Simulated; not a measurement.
# Ta3N: from a guess to a relaxed structure

Aim: relax a trial structure of Ta3N and see where it ends.

Computed with an electronic-structure code (DFT PBE, scalar-relativistic, plane waves, PAW, unless a step's input says otherwise).

**1. The system as given**

It takes space group Im-3m (No. 229, cubic). The conventional cell has a = 5.187 Å, b = 5.187 Å, c = 5.187 Å, α = 90.00°, β = 90.00°, γ = 90.00°. Ta (site symmetry 4/mmm) has 4 Ta at 2.59 Å and 2 N at 2.59 Å as nearest neighbours. N (site symmetry m-3m) is surrounded by 6 Ta at 2.59 Å.

As a file:

```
Ta N
1.0
    -2.59362    2.59362    2.59362
     2.59362   -2.59362    2.59362
     2.59362    2.59362   -2.59362
Ta N
3 1
Cartesian
  2.5936 0.0000 0.0000
  0.0000 2.5936 0.0000
  0.0000 0.0000 2.5936
  0.0000 0.0000 0.0000
```

The cell is invented: random cell by space group and Wyckoff sites (Im-3m, No. 229). The dimensions are guesses.

**2. The guess as it stands, on a coarse mesh**

input.yaml

```yaml
crystal:
  lattice:
    - [-2.59361636, 2.59361636, 2.59361636]
    - [2.59361636, -2.59361636, 2.59361636]
    - [2.59361636, 2.59361636, -2.59361636]
  atoms:
    - { symbol: Ta, position: [0.0, 0.5, 0.5] }
    - { symbol: Ta, position: [0.5, 0.0, 0.5] }
    - { symbol: Ta, position: [0.5, 0.5, 0.0] }
    - { symbol: "N", position: [0.0, 0.0, 0.0] }
basis:
  ecutwfc: 420
kpoints:
  mp_grid: { grid: [6, 6, 6] }
hamiltonian:
  xc: pbe
scf:
  occupations: { method: gaussian, width: 0.1 }
  lower_state_search: "off"
output:
  forces: true
  stress: true
  eigenvalues: true
```

Command:

```bash
$ dft run input.yaml --threads 1 --pin off --max-ram 2560MiB --backend cpu --events-out ev --progress --plain --runs-dir out
```

Output, cut to the lines that bear on the results:

```text
Warning: RAYON_NUM_THREADS=1 ignored (pool sized by the plan → 1); use --threads N
[...]
Pseudopotentials: kind: paw
Pseudopotential: Ta, paw, valence charge 13, recommended cutoff 420 eV (normal), Ta.paw
Pseudopotential: N, paw, valence charge 5, recommended cutoff 420 eV (normal), N.paw
Functional definition: PBE
[...]
Crystal: 4 atoms, lattice volume = 69.787 Å³
Basis set: ecut = 420 eV, 1409 PW (Γ), exchange–correlation on 64×64×64 points (8 copies of the dense FFT grid, shifted against one another)
Bands: 27, of which v1, the nominal top of the filled ones, is band 22 counted from 1 (21 counted from 0)
Symmetry: 48 space group operations
Space group: Im-3m (ITA 229), of the structure as read, at distance tolerance 4.1e-5 Å
[...]
SCF converged after 7 iterations
Free energy (F): -30175.886506 eV
[...]
E sigma→0 (E₀):  -30175.881683 eV
Entropy (-TS):   -0.009645 eV (-2.411 meV/atom)
Fermi energy:    15.354204 eV
[...]
--- Forces (eV/Å), atoms counted from 1 ---
  atom   1  Ta     0.00000000    -0.00000000     0.00000000
  atom   2  Ta     0.00000000     0.00000000     0.00000000
  atom   3  Ta     0.00000000    -0.00000000    -0.00000000
  atom   4  N     -0.00000000     0.00000000     0.00000000
[...]
--- Stress (GPa, compression-positive) ---
       -8.696786      -0.000000      -0.000000
        0.000000      -8.696786       0.000000
       -0.000000       0.000000      -8.696786
  P = ⅓ Tr σ = -8.6968 GPa (-86.968 kbar)
--- Band table (eV; the first three rows and the last of 16) ---
[... band rows left out ...]
[...]
```

Wall time 1.3 s (1 thread of Intel Xeon Platinum 8488C (Sapphire Rapids), shared host); peak memory 0.39 GiB.

From the probe: pressure -8.7 GPa, largest force 0.00 eV/Å, gap on this mesh none (metal). A cheap, loose relaxation comes first.

**3. Spin check on a coarse mesh**

Changes to input.yaml since step 2:

```diff
@@ -6,5 +6,5 @@
   atoms:
-    - { symbol: Ta, position: [0.0, 0.5, 0.5] }
-    - { symbol: Ta, position: [0.5, 0.0, 0.5] }
-    - { symbol: Ta, position: [0.5, 0.5, 0.0] }
+    - { symbol: Ta, position: [0.0, 0.5, 0.5], spin: 1.0 }
+    - { symbol: Ta, position: [0.5, 0.0, 0.5], spin: 1.0 }
+    - { symbol: Ta, position: [0.5, 0.5, 0.0], spin: 1.0 }
     - { symbol: "N", position: [0.0, 0.0, 0.0] }
@@ -23 +23,4 @@
   eigenvalues: true
+  populations: true
+magnetization:
+  spin_polarized: true
```

Command:

```bash
$ dft run input.yaml --threads 1 --pin off --max-ram 2560MiB --backend cpu --events-out ev --progress --plain --runs-dir out
```

Output, cut to the lines that bear on the results:

```text
[...]
SCF converged after 13 iterations
Magnetization: -0.0000 μB (22.0000 up, 22.0000 down)
Absolute magnetization: 0.0000 μB (∫|ρ↑−ρ↓|, with the PAW one-centre terms)
Spin contamination: 0.0000 ħ² per cell (⟨S²⟩ above its minimum at these occupations)
[...]
       -8.696740       0.000000      -0.000000
       -0.000000      -8.696740       0.000000
        0.000000      -0.000000      -8.696740
  P = ⅓ Tr σ = -8.6967 GPa (-86.967 kbar)
--- Band table (eV; the first three rows and the last of 32) ---
[...]
--- Löwdin populations: 4 sites ---
  site symbol       q [e]    m [muB]
     0     Ta     12.6500    -0.0000
     1     Ta     12.6500    -0.0000
     2     Ta     12.6500    -0.0000
     3      N      5.8528    -0.0000
  spilling = 0.004481 (of n_electrons = 44.000000)
```

It took 4.4 s on 1 thread of Intel Xeon Platinum 8488C (Sapphire Rapids), shared host; peak memory 0.41 GiB.

Per atom:

```
atom  Löwdin electrons
 Ta1             12.65
 Ta2             12.65
 Ta3             12.65
  N4              5.85
```

The Löwdin counts miss 0.20 of the 44 electrons, which the atomic orbitals do not span, so they are no charges.

The same cell is solved with trial moments on Ta. The largest site moment that stays is 0.00 μB and the cell's total 0.00 μB. The workflow keeps spin only above 0.25 μB on a site, so the next run goes without spin.

**4. Rough relaxation on the coarse mesh**

input.yaml

```yaml
crystal:
  lattice:
    - [-2.59361636, 2.59361636, 2.59361636]
    - [2.59361636, -2.59361636, 2.59361636]
    - [2.59361636, 2.59361636, -2.59361636]
  atoms:
    - { symbol: Ta, position: [0.0, 0.5, 0.5] }
    - { symbol: Ta, position: [0.5, 0.0, 0.5] }
    - { symbol: Ta, position: [0.5, 0.5, 0.0] }
    - { symbol: "N", position: [0.0, 0.0, 0.0] }
basis:
  ecutwfc: 420
kpoints:
  mp_grid: { grid: [6, 6, 6] }
hamiltonian:
  xc: pbe
scf:
  occupations: { method: gaussian, width: 0.1 }
  lower_state_search: "off"
output:
  forces: true
  stress: true
  eigenvalues: true
relax:
  adjacent_minimum: "off"
  f_tol: 0.04
  max_steps: 70
  cell: { stress_tol: 0.4 }
```

Command:

```bash
$ dft run input.yaml --threads 1 --pin off --max-ram 2560MiB --backend cpu --events-out ev --progress --plain --runs-dir out
```

Output:

```text
Warning: RAYON_NUM_THREADS=1 ignored (pool sized by the plan → 1); use --threads N
Engine: dft, x86_64-unknown-linux-gnu
Pseudopotentials: kind: paw
Pseudopotential: Ta, paw, valence charge 13, recommended cutoff 420 eV (normal), Ta.paw
Pseudopotential: N, paw, valence charge 5, recommended cutoff 420 eV (normal), N.paw
Functional definition: PBE
  parameter kappa = 0.804
  parameter beta = 0.06672455060314922
  exchange = pbe_x(kappa = kappa, mu = beta*pi^2/3)
  correlation = pbe_c(beta = beta)
Crystal: 4 atoms, lattice volume = 69.787 Å³
Basis set: ecut = 420 eV, 1409 PW (Γ), exchange–correlation on 64×64×64 points (8 copies of the dense FFT grid, shifted against one another)
Bands: 27, of which v1, the nominal top of the filled ones, is band 22 counted from 1 (21 counted from 0)
Symmetry: 48 space group operations
Space group: Im-3m (ITA 229), of the structure as read, at distance tolerance 4.1e-5 Å
k-points: 16 of 216
Non-local potential: Ta, projectors of the file, l = 0: 3, l = 1: 2, l = 2: 2, l = 3: 1
Non-local potential: N, projectors of the file, l = 0: 2, l = 1: 2, l = 2: 1
PAW form: soft (Blöchl's): semilocal exchange-correlation on the pseudo side does not see the compensation charge
PAW one-centre angular grid: Ta, 590 points (default); XC on 64 Gauss nodes
PAW one-centre angular grid: N, 110 points (default); XC on 64 Gauss nodes
Initial density: superposition of atomic densities (neutral atoms: chi_scale 0, normalization atom), corrected by the library's trained network
Initial wavefunctions: pseudopotential atomic-orbital guess
Functional: x = pbe(κ = 0.804, μ = 0.2195149727645171), c = pbe(β = 0.06672455060314922)
SCF iter   1: F=—  HF=-30175.910451 eV  |F-HF|=—  |Δ(HF+E_count)|=         —  Δρ=1.13e-2  dr2=1.43e-1  ethr=1.77e-3  ⟨swp⟩=4.5  Hψ=1775  notcnv=0
preconditioner: auto → Resta (q_TF=auto, 2.526 Å⁻¹)  ε∞=15.4  [insulator: Δε(μ)=0.244 eV  Ē_g=5.242 eV  σ=0.100 eV  W_gap=0.56  n_scr=18 (ndim 8)  ℏωp=19.9 eV  f_vac=0.000  D(μ)=1.76/eV (n_scr^D=12)  ε∞_Penn≈15.4]
SCF iter   2: F=—  HF=-30175.890204 eV  |F-HF|=—  |Δ(HF+E_count)|=   2.02e-2  Δρ=6.52e-3  dr2=2.09e-2  ethr=3.26e-4  ⟨swp⟩=2.0  Hψ=718  notcnv=0  defer=1
SCF iter   3: F=—  HF=-30175.887456 eV  |F-HF|=—  |Δ(HF+E_count)|=   2.75e-3  Δρ=2.94e-3  dr2=4.61e-3  ethr=4.75e-5  ⟨swp⟩=2.0  Hψ=550  notcnv=0  defer=1
SCF iter   4: F=—  HF=-30175.886511 eV  |F-HF|=—  |Δ(HF+E_count)|=   9.45e-4  Δρ=4.69e-4  dr2=1.57e-4  ethr=1.05e-5  ⟨swp⟩=2.1  Hψ=533  notcnv=0  defer=1
SCF iter   5: F=—  HF=-30175.886506 eV  |F-HF|=—  |Δ(HF+E_count)|=   5.01e-6  Δρ=1.40e-4  dr2=2.09e-5  ethr=3.56e-7  ⟨swp⟩=2.0  Hψ=565  notcnv=0  defer=1
SCF iter   6: F=—  HF=-30175.886506 eV  |F-HF|=—  |Δ(HF+E_count)|=   5.78e-7  Δρ=1.82e-5  dr2=2.59e-7  ethr=4.75e-8  ⟨swp⟩=2.0  Hψ=543  notcnv=0  defer=1
SCF iter   7: F=-30175.886506 eV  HF=-30175.886506 eV  |F-HF|=3.27e-9  |Δ(HF+E_count)|=   1.84e-9  Δρ=3.15e-6  dr2=6.66e-9  ethr=2.27e-10  ⟨swp⟩=6.7  Hψ=1645  notcnv=0
SCF 1 converged in 7 iterations: F = -30175.886506 eV  dr2 = 6.66e-9
relax step   1: F+E_penalty+E_count = -30175.88650572 eV  Δ(F+E_penalty+E_count) = +0.000e0 eV  max|allowed force component| = 1.073e-29 eV/Å  Δτ_max = 0.0000 Å  P = -8.697 GPa  Ω = 69.787 Å³  (7 SCF iters, dr2 threshold 1.00e-7 eV, accepted)
Crystal: 4 atoms, lattice volume = 60.926 Å³
Basis set: ecut = 420 eV, 1205 PW (Γ), exchange–correlation on 64×64×64 points (8 copies of the dense FFT grid, shifted against one another)
Initial density: handed on by an earlier stage of this run
Initial wavefunctions: those handed on with the density
iter 1 solved again at ethr=4.24e-4 eV; its pass at ethr=3.10e-3 eV (dr2=1.87e-1 eV) is discarded
SCF iter   1: F=—  HF=-30175.862277 eV  |F-HF|=—  |Δ(HF+E_count)|=         —  Δρ=1.19e-2  dr2=1.83e-1  ethr=4.24e-4  ⟨swp⟩=1.0  Hψ=2391  notcnv=0
preconditioner: auto → Kerker (q_TF=auto, 2.584 Å⁻¹)  [metal: Δε(μ)=0.059 eV  Ē_g=5.793 eV  σ=0.100 eV  W_gap=0.30  n_scr=18 (ndim 8)  ℏωp=21.3 eV  f_vac=0.000  D(μ)=2.60/eV (n_scr^D=18)]
SCF iter   2: F=—  HF=-30175.834320 eV  |F-HF|=—  |Δ(HF+E_count)|=   2.80e-2  Δρ=6.48e-3  dr2=3.24e-2  ethr=4.16e-4  ⟨swp⟩=2.0  Hψ=575  notcnv=0
SCF iter   3: F=—  HF=-30175.826169 eV  |F-HF|=—  |Δ(HF+E_count)|=   8.15e-3  Δρ=3.14e-3  dr2=1.30e-2  ethr=7.37e-5  ⟨swp⟩=2.0  Hψ=561  notcnv=0
SCF iter   4: F=—  HF=-30175.822277 eV  |F-HF|=—  |Δ(HF+E_count)|=   3.89e-3  Δρ=6.75e-4  dr2=1.76e-4  ethr=2.95e-5  ⟨swp⟩=2.0  Hψ=562  notcnv=0
SCF iter   5: F=—  HF=-30175.822371 eV  |F-HF|=—  |Δ(HF+E_count)|=   9.36e-5  Δρ=1.15e-4  dr2=4.96e-6  ethr=3.99e-7  ⟨swp⟩=2.6  Hψ=776  notcnv=0
SCF iter   6: F=-30175.822372 eV  HF=-30175.822372 eV  |F-HF|=4.58e-8  |Δ(HF+E_count)|=   1.38e-6  Δρ=1.54e-5  dr2=1.71e-7  ethr=9.09e-10  ⟨swp⟩=7.4  Hψ=2028  notcnv=0
the search or the solves at the SCF's close seem to have found levels that the self-consistency loop had missed (the run counts 1). By its estimate they hold under 1e-12 electrons; where the run keeps them, the occupations were computed again with them
SCF 2 converged in 6 iterations: F = -30175.822372 eV  dr2 = 1.71e-7
relax step   2: F+E_penalty+E_count = -30175.82237216 eV  Δ(F+E_penalty+E_count) = +6.413e-2 eV  max|allowed force component| = 4.837e-29 eV/Å  Δτ_max = 0.0000 Å  P = +13.695 GPa  Ω = 60.926 Å³  energy of the carried Pulay correction = +1.025e-2 eV  (6 SCF iters, dr2 threshold 4.00e-7 eV, rejected (line search))
Crystal: 4 atoms, lattice volume = 66.056 Å³
Basis set: ecut = 420 eV, 1289 PW (Γ), exchange–correlation on 64×64×64 points (8 copies of the dense FFT grid, shifted against one another)
iter 1 solved again at ethr=1.96e-4 eV; its pass at ethr=3.10e-3 eV (dr2=8.64e-2 eV) is discarded
SCF iter   1: F=—  HF=-30176.023991 eV  |F-HF|=—  |Δ(HF+E_count)|=         —  Δρ=7.58e-3  dr2=8.44e-2  ethr=1.96e-4  ⟨swp⟩=1.0  Hψ=2334  notcnv=0
preconditioner: auto → Kerker (q_TF=auto, 2.550 Å⁻¹)  [metal: Δε(μ)=0.022 eV  Ē_g=5.507 eV  σ=0.100 eV  W_gap=0.12  n_scr=18 (ndim 8)  ℏωp=20.4 eV  f_vac=0.000  D(μ)=2.16/eV (n_scr^D=12)]
SCF iter   2: F=—  HF=-30176.011524 eV  |F-HF|=—  |Δ(HF+E_count)|=   1.25e-2  Δρ=4.20e-3  dr2=1.42e-2  ethr=1.92e-4  ⟨swp⟩=2.0  Hψ=551  notcnv=0
SCF iter   3: F=—  HF=-30176.008273 eV  |F-HF|=—  |Δ(HF+E_count)|=   3.25e-3  Δρ=2.10e-3  dr2=6.47e-3  ethr=3.22e-5  ⟨swp⟩=2.0  Hψ=543  notcnv=0
SCF iter   4: F=—  HF=-30176.006367 eV  |F-HF|=—  |Δ(HF+E_count)|=   1.91e-3  Δρ=4.46e-4  dr2=8.00e-5  ethr=1.47e-5  ⟨swp⟩=2.0  Hψ=562  notcnv=0
SCF iter   5: F=—  HF=-30176.006407 eV  |F-HF|=—  |Δ(HF+E_count)|=   4.02e-5  Δρ=7.42e-5  dr2=2.49e-6  ethr=1.82e-7  ⟨swp⟩=2.6  Hψ=737  notcnv=0
SCF iter   6: F=—  HF=-30176.006415 eV  |F-HF|=—  |Δ(HF+E_count)|=   7.89e-6  Δρ=1.07e-5  dr2=4.12e-8  ethr=5.67e-9  ⟨swp⟩=2.1  Hψ=587  notcnv=0
SCF iter   7: F=-30176.006415 eV  HF=-30176.006415 eV  |F-HF|=8.51e-10  |Δ(HF+E_count)|=   2.34e-8  Δρ=1.70e-6  dr2=2.18e-9  ethr=5.82e-12  ⟨swp⟩=6.0  Hψ=1867  notcnv=0
SCF 3 converged in 7 iterations: F = -30176.006415 eV  dr2 = 2.18e-9
relax step   3: F+E_penalty+E_count = -30176.00641516 eV  Δ(F+E_penalty+E_count) = -1.199e-1 eV  max|allowed force component| = 1.324e-29 eV/Å  Δτ_max = 0.0000 Å  P = -0.895 GPa  Ω = 66.056 Å³  energy of the carried Pulay correction = +4.152e-3 eV  (7 SCF iters, accepted)
Crystal: 4 atoms, lattice volume = 65.654 Å³
iter 1 solved again at ethr=1.00e-6 eV; its pass at ethr=3.10e-3 eV (dr2=4.40e-4 eV) is discarded
SCF iter   1: F=—  HF=-30176.008016 eV  |F-HF|=—  |Δ(HF+E_count)|=         —  Δρ=5.61e-4  dr2=4.54e-4  ethr=1.00e-6  ⟨swp⟩=2.0  Hψ=2197  notcnv=0
preconditioner: auto → Kerker (q_TF=auto, 2.552 Å⁻¹)  [metal: Δε(μ)=0.088 eV  Ē_g=5.485 eV  σ=0.100 eV  W_gap=0.39  n_scr=18 (ndim 8)  ℏωp=20.5 eV  f_vac=0.000  D(μ)=2.30/eV (n_scr^D=18)]
SCF iter   2: F=—  HF=-30176.007947 eV  |F-HF|=—  |Δ(HF+E_count)|=   6.91e-5  Δρ=3.12e-4  dr2=7.64e-5  ethr=1.00e-6  ⟨swp⟩=2.0  Hψ=556  notcnv=0
SCF iter   3: F=—  HF=-30176.007926 eV  |F-HF|=—  |Δ(HF+E_count)|=   2.12e-5  Δρ=1.54e-4  dr2=3.52e-5  ethr=1.74e-7  ⟨swp⟩=2.0  Hψ=560  notcnv=0
SCF iter   4: F=—  HF=-30176.007916 eV  |F-HF|=—  |Δ(HF+E_count)|=   1.04e-5  Δρ=3.38e-5  dr2=4.69e-7  ethr=7.99e-8  ⟨swp⟩=2.0  Hψ=566  notcnv=0
SCF iter   5: F=-30176.007916 eV  HF=-30176.007916 eV  |F-HF|=6.51e-10  |Δ(HF+E_count)|=   1.69e-7  Δρ=4.99e-6  dr2=1.12e-8  ethr=9.09e-10  ⟨swp⟩=5.2  Hψ=1673  notcnv=0
SCF 4 converged in 5 iterations: F = -30176.007916 eV  dr2 = 1.12e-8
relax step   4: F+E_penalty+E_count = -30176.00791583 eV  Δ(F+E_penalty+E_count) = -1.501e-3 eV  max|allowed force component| = 1.169e-29 eV/Å  Δτ_max = 0.0000 Å  P = +0.072 GPa  Ω = 65.654 Å³  energy of the carried Pulay correction = +4.613e-3 eV  (5 SCF iters, dr2 threshold 4.00e-7 eV, accepted)
Basis set: ecut = 420 eV, 1289 PW (Γ), exchange–correlation on 60×60×60 points (8 copies of the dense FFT grid, shifted against one another)
Initial wavefunctions: pseudopotential atomic-orbital guess (no wavefunctions were taken with the density)
iter 1 solved again at ethr=1.56e-8 eV; its pass at ethr=3.10e-3 eV (dr2=6.87e-6 eV) is discarded
SCF iter   1: F=—  HF=-30176.004389 eV  |F-HF|=—  |Δ(HF+E_count)|=         —  Δρ=1.80e-4  dr2=3.62e-6  ethr=1.56e-8  ⟨swp⟩=3.5  Hψ=3158  notcnv=0
preconditioner: auto → Kerker (q_TF=auto, 2.552 Å⁻¹)  [metal: Δε(μ)=0.092 eV  Ē_g=5.489 eV  σ=0.100 eV  W_gap=0.41  n_scr=18 (ndim 8)  ℏωp=20.5 eV  f_vac=0.000  D(μ)=2.30/eV (n_scr^D=18)]
SCF iter   2: F=—  HF=-30176.004394 eV  |F-HF|=—  |Δ(HF+E_count)|=   4.09e-6  Δρ=9.22e-5  dr2=1.10e-6  ethr=8.24e-9  ⟨swp⟩=2.0  Hψ=589  notcnv=0
SCF iter   3: F=—  HF=-30176.004395 eV  |F-HF|=—  |Δ(HF+E_count)|=   1.66e-6  Δρ=4.25e-5  dr2=1.38e-7  ethr=2.49e-9  ⟨swp⟩=2.0  Hψ=535  notcnv=0
SCF iter   4: F=-30176.004396 eV  HF=-30176.004396 eV  |F-HF|=2.40e-10  |Δ(HF+E_count)|=   4.84e-7  Δρ=1.51e-6  dr2=5.40e-10  ethr=5.82e-12  ⟨swp⟩=3.4  Hψ=1806  notcnv=0
SCF 5 converged in 4 iterations: F = -30176.004396 eV  dr2 = 5.40e-10
relax step   5: F+E_penalty+E_count = -30176.00439568 eV  Δ(F+E_penalty+E_count) = +3.520e-3 eV  max|allowed force component| = 6.350e-30 eV/Å  Δτ_max = 0.0000 Å  P = -0.012 GPa  Ω = 65.654 Å³  stress off target by 1.20e-2 GPa  SCF on the basis re-selected at this cell (its energy is not comparable with the rows above)  (4 SCF iters)
basis re-selected at this cell: Δ(F+E_penalty+E_count) = +3.520e-3 eV, ΔP = -0.084 GPa vs the last step (what re-selecting the basis moved, of the pressure what is left beyond the Pulay correction that the steps carried, after the strain that the cell walked since its last selection, with what the two solves' SCF thresholds leave and, on support functions, any second-order correction that the steps lacked; it is no measure of the basis error at this ecutwfc). The dense FFT grid was sized anew with the basis: this SCF ran on 30×30×30 points, the steps before it on 32×32×32, so part of this shift can come from that change (see relax.cell in the input reference). This SCF's stress stands 1.20e-2 GPa from its target on what of the cell is left free (relax.cell.stress_tol is 4.00e-1 GPa) and its largest allowed force component is 6.35e-30 eV/Å (relax.f_tol is 4.00e-2 eV/Å): within both
SCF converged after 4 iterations
Free energy (F): -30176.004396 eV
Harris-Foulkes:  -30176.004396 eV  (|F-HF|=2.40e-10)
Internal energy: -30175.992907 eV  (E = F + TS)
E sigma→0 (E₀):  -30175.998652 eV
Entropy (-TS):   -0.011488 eV (-2.872 meV/atom)
Fermi energy:    16.604724 eV
--- Per-component energies (eV) ---
  E_band       = -373.111909
  E_kinetic    = 1224.838564
  E_local      = -2098.592355  (includes V_loc(G=0)·N_el)
  E_nonlocal   = 96.052247
  E_hartree    = 724.137665
  E_xc         = -712.886419
  E_vxc        = -685.238440  (∫ρ·V_xc dr)
  E_paw        = -25317.728649  (= ΣΔE_a)
  E_vpaw       = -358.447060  (= ΣTr[D̂ρ^β])
  E_aug_tail   = 0.000549  (compensation charges beyond the density's cutoff)
  E_ewald      = -4091.814510
  E_smearing   = -0.011488  (= −TS)
  E_closure    = 0.000000  (closes the sum)
  Σ components = -30176.004396   (vs F -30176.004396, Δ=0.00e0)
--- Forces (eV/Å), atoms counted from 1 ---
  atom   1  Ta     0.00000000    -0.00000000    -0.00000000
  atom   2  Ta     0.00000000     0.00000000    -0.00000000
  atom   3  Ta     0.00000000     0.00000000     0.00000000
  atom   4  N      0.00000000     0.00000000     0.00000000
  max |Σ_I F_I| component: 2.54e-29 eV/Å
--- Stress (GPa, compression-positive) ---
       -0.012010      -0.000000       0.000000
       -0.000000      -0.012010       0.000000
        0.000000       0.000000      -0.012010
  P = ⅓ Tr σ = -0.0120 GPa (-0.120 kbar)
--- Band table (eV; the first three rows and the last of 16) ---
  k-point 0: bands = ["-51.3719", "-51.0649", "-51.0649", "-18.7939", "-18.7939", "-18.7939", "-17.8404", "-17.8404", "-17.8404", "-16.6626", "-16.6626", "-16.6626", "2.6565", "10.6686", "12.1872", "12.1872", "12.1872", "13.2663", "13.2663", "14.3631", "14.3631", "14.3631", "18.8089", "19.8112", "19.8112", "20.0827", "20.0827"]
  k-point 1: bands = ["-51.3537", "-51.0831", "-51.0654", "-18.7969", "-18.6723", "-18.6646", "-17.8567", "-17.8381", "-17.8313", "-16.8264", "-16.8165", "-16.6663", "2.7966", "10.8154", "12.1607", "12.3784", "12.5653", "13.4244", "13.5612", "14.0146", "14.5555", "14.6713", "18.9651", "19.3374", "19.4430", "19.7422", "20.0535"]
  k-point 2: bands = ["-51.3065", "-51.1302", "-51.0665", "-18.8030", "-18.3339", "-18.3076", "-17.8860", "-17.8334", "-17.8129", "-17.2509", "-17.2222", "-16.6737", "3.0875", "10.8097", "12.1161", "12.9283", "13.0461", "13.6616", "14.0419", "15.1373", "15.3681", "15.5104", "17.4178", "18.4178", "18.6093", "18.6253", "18.8701"]
  k-point 15: bands = ["-51.2659", "-51.2659", "-50.9694", "-18.8651", "-18.8651", "-18.8651", "-17.7770", "-17.7770", "-17.7770", "-16.6727", "-16.6727", "-16.6727", "2.9379", "12.4798", "12.4798", "13.3827", "13.3827", "13.3827", "13.7058", "14.0782", "14.0782", "14.0782", "19.0278", "19.0319", "19.0319", "19.0319", "19.3353"]
--- Relaxed structure (4 steps of the walk, 3 accepted, 1 SCFs on fresh bases) ---
  F+E_penalty+E_count = -30176.00439568 eV   max|allowed force component| = 6.350e-30 eV/Å   (the final SCF, on the basis selected at the relaxed cell)
  cell:  # Å, volume = 65.6537 Å³
    - [-2.54136176698137, 2.54136176698137, 2.54136176698137]
    - [2.54136176698137, -2.54136176698137, 2.54136176698137]
    - [2.54136176698137, 2.54136176698137, -2.54136176698137]
  atoms:
    - { symbol: Ta, position: [-2.287567556502159e-35, 0.5, 0.5] }
    - { symbol: Ta, position: [0.5, -9.945945897843574e-36, 0.5] }
    - { symbol: Ta, position: [0.5, 0.5, -7.061621587448716e-35] }
    - { symbol: N, position: [-4.251774084742582e-47, -5.465750118659259e-46, -5.990296807707646e-46] }
```

Run time: 6.3 s. Hardware: 1 thread of Intel Xeon Platinum 8488C (Sapphire Rapids), shared host; peak memory 0.41 GiB.

Step by step:

```
step  energy from step 1 (eV/cell)  largest force component (eV/Å)  pressure (GPa)  volume (Å³)
   1                        0.0000                          0.0000           -8.70        69.79
   2                        0.0641                          0.0000           13.70        60.93
   3                       -0.1199                          0.0000           -0.89        66.06
   4                       -0.1214                          0.0000            0.07        65.65
   5                       -0.1179                          0.0000           -0.01        65.65
```

Step 1 is the start. Step 5 repeats the geometry before it on a plane-wave basis chosen anew for that cell, so its energy need not be comparable with the rows above. Step 2 was tried and not accepted.

Lengths and angles in the start's conventional setting:

|  | before | after | change |
| --- | --- | --- | --- |
| a (Å) | 5.187 | 5.083 | -2.0 % |
| b (Å) | 5.187 | 5.083 | -2.0 % |
| c (Å) | 5.187 | 5.083 | -2.0 % |
| volume (Å³/atom) | 17.45 | 16.41 | -5.9 % |
| shortest distance (Å) | 2.594 | 2.541 | -2.0 % |
| space group (0.01 Å) | Im-3m | Im-3m | same |

Forces and stress were held to the start's 48 operations: a distortion of lower symmetry was not tested.

[end of part 1 of 2]
